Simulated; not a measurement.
**CH3AlFOSb: geometry optimisation**

The task: find the minimum of CH3AlFOSb nearest to the start.

Method: RKS SPW92 (LDA)/def2-SVP; program: unnamed code.

**1. The starting structure**


Atoms are counted from 1 here; the program's logs count them from 0.

Bond lengths: F1–Sb2 2.344 Å, F1–Al5 1.828 Å, Sb2–O3 2.015 Å, Sb2–Al5 2.672 Å, O3–C4 1.465 Å, C4–Al5 2.013 Å, C4–H6 1.115 Å, C4–H7 1.115 Å, Al5–H8 1.595 Å. Angles: Sb2–F1–Al5 78.6°, F1–Sb2–O3 82.2°, F1–Sb2–Al5 42.1°, O3–Sb2–Al5 68.8°, Sb2–O3–C4 112.5°, O3–C4–Al5 100.8°, O3–C4–H6 107.1°, O3–C4–H7 108.8°, Al5–C4–H6 115.8°, Al5–C4–H7 117.5°, H6–C4–H7 106.1°, F1–Al5–Sb2 59.3°, F1–Al5–C4 99.6°, F1–Al5–H8 113.8°, Sb2–Al5–C4 75.3°, Sb2–Al5–H8 142.9°, C4–Al5–H8 138.5°.

As a file:

```mol
CH3AlFOSb
  3D, bonds by distance, orders not assigned

  8  9  0  0  0  0  0  0  0  0999 V2000
   -1.5256   -1.2708   -0.2330 F   0  0
    0.6511   -2.0618   -0.5922 Sb  0  0
    0.9154   -0.1974   -1.3094 O   0  0
    0.5179    0.8355   -0.3493 C   0  0
   -0.5716   -0.2520    0.9474 Al  0  0
   -0.0401    1.6145   -0.9187 H   0  0
    1.4346    1.3354    0.0408 H   0  0
   -1.2895   -0.0605    2.3584 H   0  0
  1  2  8  0
  1  5  8  0
  2  3  8  0
  2  5  8  0
  3  4  8  0
  4  5  8  0
  4  6  8  0
  4  7  8  0
  5  8  8  0
M  END
```

**2. Relaxation**

input.yaml reads:

```yaml
crystal:
  periodic: [false, false, false]
  atoms:
    - { symbol: F, position_ang: [-1.525604, -1.270769, -0.233007] }
    - { symbol: Sb, position_ang: [0.651064, -2.061784, -0.592198] }
    - { symbol: O, position_ang: [0.915445, -0.197382, -1.309353] }
    - { symbol: C, position_ang: [0.517895, 0.835541, -0.349292] }
    - { symbol: Al, position_ang: [-0.571609, -0.251995, 0.947409] }
    - { symbol: H, position_ang: [-0.0401, 1.614521, -0.918683] }
    - { symbol: H, position_ang: [1.434638, 1.335353, 0.040801] }
    - { symbol: H, position_ang: [-1.289528, -0.060485, 2.358424] }
basis:
  gaussian: { orbitals: def2-SVP }
hamiltonian:
  xc: lda
output:
  forces: true
relax:
  f_tol: 0.003
  max_steps: 120
```

The run is started by

```console
dft run input.yaml --threads 1 --pin off --max-ram 2560MiB --backend cpu --events-out ev --progress --plain --runs-dir out
```

Output:

```text
Warning: RAYON_NUM_THREADS=1 ignored (pool sized by the plan → 1); use --threads N
The last accepted step is kept in <dir> (removed where the run ends without a failure and the disk answers)
Engine: dft, aarch64-unknown-linux-gnu
Functional definition: SPW92
  exchange = slater_x
  correlation = pw_c
1132 factors; their error is unknown
mean field evaluation 1: about -18886.7922 eV, gradient 6.8e1 eV
mean field evaluation 2: about -18724.7072 eV, gradient 2.2e2 eV
mean field evaluation 4: about -18895.5489 eV, gradient 3.5e1 eV
mean field evaluation 8: about -18897.8316 eV, gradient 2.1e-1 eV
mean field evaluation 16: about -18897.7852 eV, gradient 1.2e-3 eV
mean field -18897.78519892 eV, -694.4807966814 hartree, gradient 3.3e-5 eV, S^2 0.000000; 0 other end points of the search recorded, 0 dependent functions left out
the calculation of the forces begins
reference -18897.78523607 eV, -694.4807980466 hartree; 31, 31 occupied and 70, 70 virtual orbitals, 1132 factors
relax step   1: F+E_penalty+E_count = -18897.78519892 eV  Δ(F+E_penalty+E_count) = +0.000e0 eV  max|allowed force component| = 7.393e-1 eV/Å  Δτ_max = 0.0000 Å  (31 SCF iters, accepted)
these checks for a lower state are left out or cut short: starts, cluster_reference, orbital_swaps, neighbouring_geometries, increment
1132 factors; their error is unknown
mean field -18897.82175387 eV, -694.4821400511 hartree, gradient 1.8e-5 eV, S^2 0.000000; 0 other end points of the search recorded, 0 dependent functions left out
the calculation of the forces begins
reference -18897.82179080 eV, -694.4821414081 hartree; 31, 31 occupied and 70, 70 virtual orbitals, 1132 factors
relax step   2: F+E_penalty+E_count = -18897.82175387 eV  Δ(F+E_penalty+E_count) = -3.655e-2 eV  max|allowed force component| = 2.831e-1 eV/Å  Δτ_max = 0.0449 Å  (32 SCF iters, accepted)
these checks for a lower state are left out or cut short: starts, cluster_reference, orbital_swaps, neighbouring_geometries, increment
1132 factors; their error is unknown
mean field evaluation 32: about -18897.8274 eV, gradient 3.2e-5 eV
mean field -18897.82735443 eV, -694.4823458680 hartree, gradient 1.0e-5 eV, S^2 0.000000; 0 other end points of the search recorded, 0 dependent functions left out
the calculation of the forces begins
reference -18897.82739123 eV, -694.4823472204 hartree; 31, 31 occupied and 70, 70 virtual orbitals, 1132 factors
relax step   3: F+E_penalty+E_count = -18897.82735443 eV  Δ(F+E_penalty+E_count) = -5.601e-3 eV  max|allowed force component| = 1.815e-1 eV/Å  Δτ_max = 0.0231 Å  (32 SCF iters, accepted)
these checks for a lower state are left out or cut short: starts, cluster_reference, orbital_swaps, neighbouring_geometries, increment
1132 factors; their error is unknown
mean field -18897.82863895 eV, -694.4823930732 hartree, gradient 2.6e-5 eV, S^2 0.000000; 0 other end points of the search recorded, 0 dependent functions left out
the calculation of the forces begins
reference -18897.82867569 eV, -694.4823944231 hartree; 31, 31 occupied and 70, 70 virtual orbitals, 1132 factors
relax step   4: F+E_penalty+E_count = -18897.82863895 eV  Δ(F+E_penalty+E_count) = -1.285e-3 eV  max|allowed force component| = 2.287e-2 eV/Å  Δτ_max = 0.0100 Å  (31 SCF iters, accepted)
these checks for a lower state are left out or cut short: starts, cluster_reference, orbital_swaps, neighbouring_geometries, increment
1132 factors; their error is unknown
mean field -18897.82874062 eV, -694.4823968092 hartree, gradient 1.9e-5 eV, S^2 0.000000; 0 other end points of the search recorded, 0 dependent functions left out
the calculation of the forces begins
reference -18897.82877733 eV, -694.4823981586 hartree; 31, 31 occupied and 70, 70 virtual orbitals, 1132 factors
relax step   5: F+E_penalty+E_count = -18897.82874062 eV  Δ(F+E_penalty+E_count) = -1.017e-4 eV  max|allowed force component| = 7.992e-3 eV/Å  Δτ_max = 0.0028 Å  (25 SCF iters, accepted)
these checks for a lower state are left out or cut short: starts, cluster_reference, orbital_swaps, neighbouring_geometries, increment
1132 factors; their error is unknown
mean field -18897.82875310 eV, -694.4823972681 hartree, gradient 1.7e-5 eV, S^2 0.000000; 0 other end points of the search recorded, 0 dependent functions left out
the calculation of the forces begins
reference -18897.82878982 eV, -694.4823986173 hartree; 31, 31 occupied and 70, 70 virtual orbitals, 1132 factors
relax step   6: F+E_penalty+E_count = -18897.82875310 eV  Δ(F+E_penalty+E_count) = -1.249e-5 eV  max|allowed force component| = 4.680e-3 eV/Å  Δτ_max = 0.0014 Å  (24 SCF iters, accepted)
these checks for a lower state are left out or cut short: starts, cluster_reference, orbital_swaps, neighbouring_geometries, increment
1132 factors; their error is unknown
mean field -18897.82876299 eV, -694.4823976316 hartree, gradient 1.9e-5 eV, S^2 0.000000; 0 other end points of the search recorded, 0 dependent functions left out
the calculation of the forces begins
reference -18897.82879970 eV, -694.4823989806 hartree; 31, 31 occupied and 70, 70 virtual orbitals, 1132 factors
relax step   7: F+E_penalty+E_count = -18897.82876299 eV  Δ(F+E_penalty+E_count) = -9.890e-6 eV  max|allowed force component| = 3.265e-3 eV/Å  Δτ_max = 0.0023 Å  (25 SCF iters, accepted)
these checks for a lower state are left out or cut short: starts, cluster_reference, orbital_swaps, neighbouring_geometries, increment
1132 factors; their error is unknown
mean field evaluation 64: about -18897.8288 eV, gradient 1.9e-4 eV
mean field -18897.82876619 eV, -694.4823977491 hartree, gradient 1.4e-5 eV, S^2 0.000000; 0 other end points of the search recorded, 0 dependent functions left out
the calculation of the forces begins
reference -18897.82880290 eV, -694.4823990980 hartree; 31, 31 occupied and 70, 70 virtual orbitals, 1132 factors
relax step   8: F+E_penalty+E_count = -18897.82876619 eV  Δ(F+E_penalty+E_count) = -3.197e-6 eV  max|allowed force component| = 2.255e-3 eV/Å  Δτ_max = 0.0014 Å  (24 SCF iters, accepted)
1132 factors; their error is unknown
mean field -18897.82876619 eV, -694.4823977491 hartree, gradient 1.4e-5 eV, S^2 0.000000; 1 other end points of the search recorded, 0 dependent functions left out
the calculation of the forces begins
reference -18897.82880290 eV, -694.4823990980 hartree; 31, 31 occupied and 70, 70 virtual orbitals, 1132 factors
Total energy: -18897.82880290 eV, -694.4823990980 hartree
Atom 0 at    -1.468386    -1.261864    -0.236150 Å, force     0.000663     0.000205     0.001080 eV/Å
Atom 1 at     0.620131    -2.039404    -0.589137 Å, force    -0.000431     0.000445    -0.000718 eV/Å
Atom 2 at     0.891606    -0.199390    -1.294554 Å, force     0.000722    -0.000060     0.000606 eV/Å
Atom 3 at     0.519507     0.819192    -0.354733 Å, force    -0.000606     0.002255     0.000947 eV/Å
Atom 4 at    -0.548554    -0.240631     0.950127 Å, force     0.000026    -0.000202    -0.001197 eV/Å
Atom 5 at    -0.051669     1.605276    -0.906071 Å, force     0.000324    -0.001415     0.000128 eV/Å
Atom 6 at     1.437238     1.325506     0.032485 Å, force    -0.000579    -0.001357    -0.000709 eV/Å
Atom 7 at    -1.307672    -0.065684     2.342134 Å, force    -0.000119     0.000130    -0.000137 eV/Å
Dipole moment:     0.212064    -0.145669     0.182699 e Å
```

Run time: 27 s. Hardware: 1 thread of Arm Neoverse V1, shared host; peak memory 0.17 GiB.

Step by step:

```tsv
step	energy from step 1 (eV)	largest force component (eV/Å)
1	0.0000	0.7393
2	-0.0366	0.2831
3	-0.0422	0.1815
4	-0.0434	0.0229
5	-0.0435	0.0080
6	-0.0436	0.0047
7	-0.0436	0.0033
8	-0.0436	0.0023
```

Bond lengths before and after, largest changes first:

```tsv
bond	before (Å)	after (Å)	change (Å)
F1–Sb2	2.344	2.256	-0.087
Sb2–Al5	2.672	2.640	-0.032
O3–C4	1.465	1.435	-0.030
Sb2–O3	2.015	1.989	-0.026
C4–Al5	2.013	1.992	-0.021
F1–Al5	1.828	1.816	-0.012
C4–H7	1.115	1.117	+0.003
C4–H6	1.115	1.117	+0.003
```

**3. Results**

| quantity | value |
| --- | --- |
| energy gained | 0.0436 eV |
| root mean square move | 0.031 Å |
| dipole moment | 1.52 D |

What this shows: Bond lengths: F1–Sb2 2.256 Å, F1–Al5 1.816 Å, Sb2–O3 1.989 Å, Sb2–Al5 2.640 Å, O3–C4 1.435 Å, C4–Al5 1.992 Å, C4–H6 1.117 Å, C4–H7 1.117 Å, Al5–H8 1.595 Å. Angles: Sb2–F1–Al5 80.0°, F1–Sb2–O3 82.1°, F1–Sb2–Al5 42.6°, O3–Sb2–Al5 68.7°, Sb2–O3–C4 112.9°, O3–C4–Al5 101.0°, O3–C4–H6 108.0°, O3–C4–H7 109.6°, Al5–C4–H6 115.1°, Al5–C4–H7 117.0°, H6–C4–H7 105.8°, F1–Al5–Sb2 57.3°, F1–Al5–C4 98.2°, F1–Al5–H8 113.0°, Sb2–Al5–C4 75.1°, Sb2–Al5–H8 142.6°, C4–Al5–H8 140.2°. No frequencies were computed here.
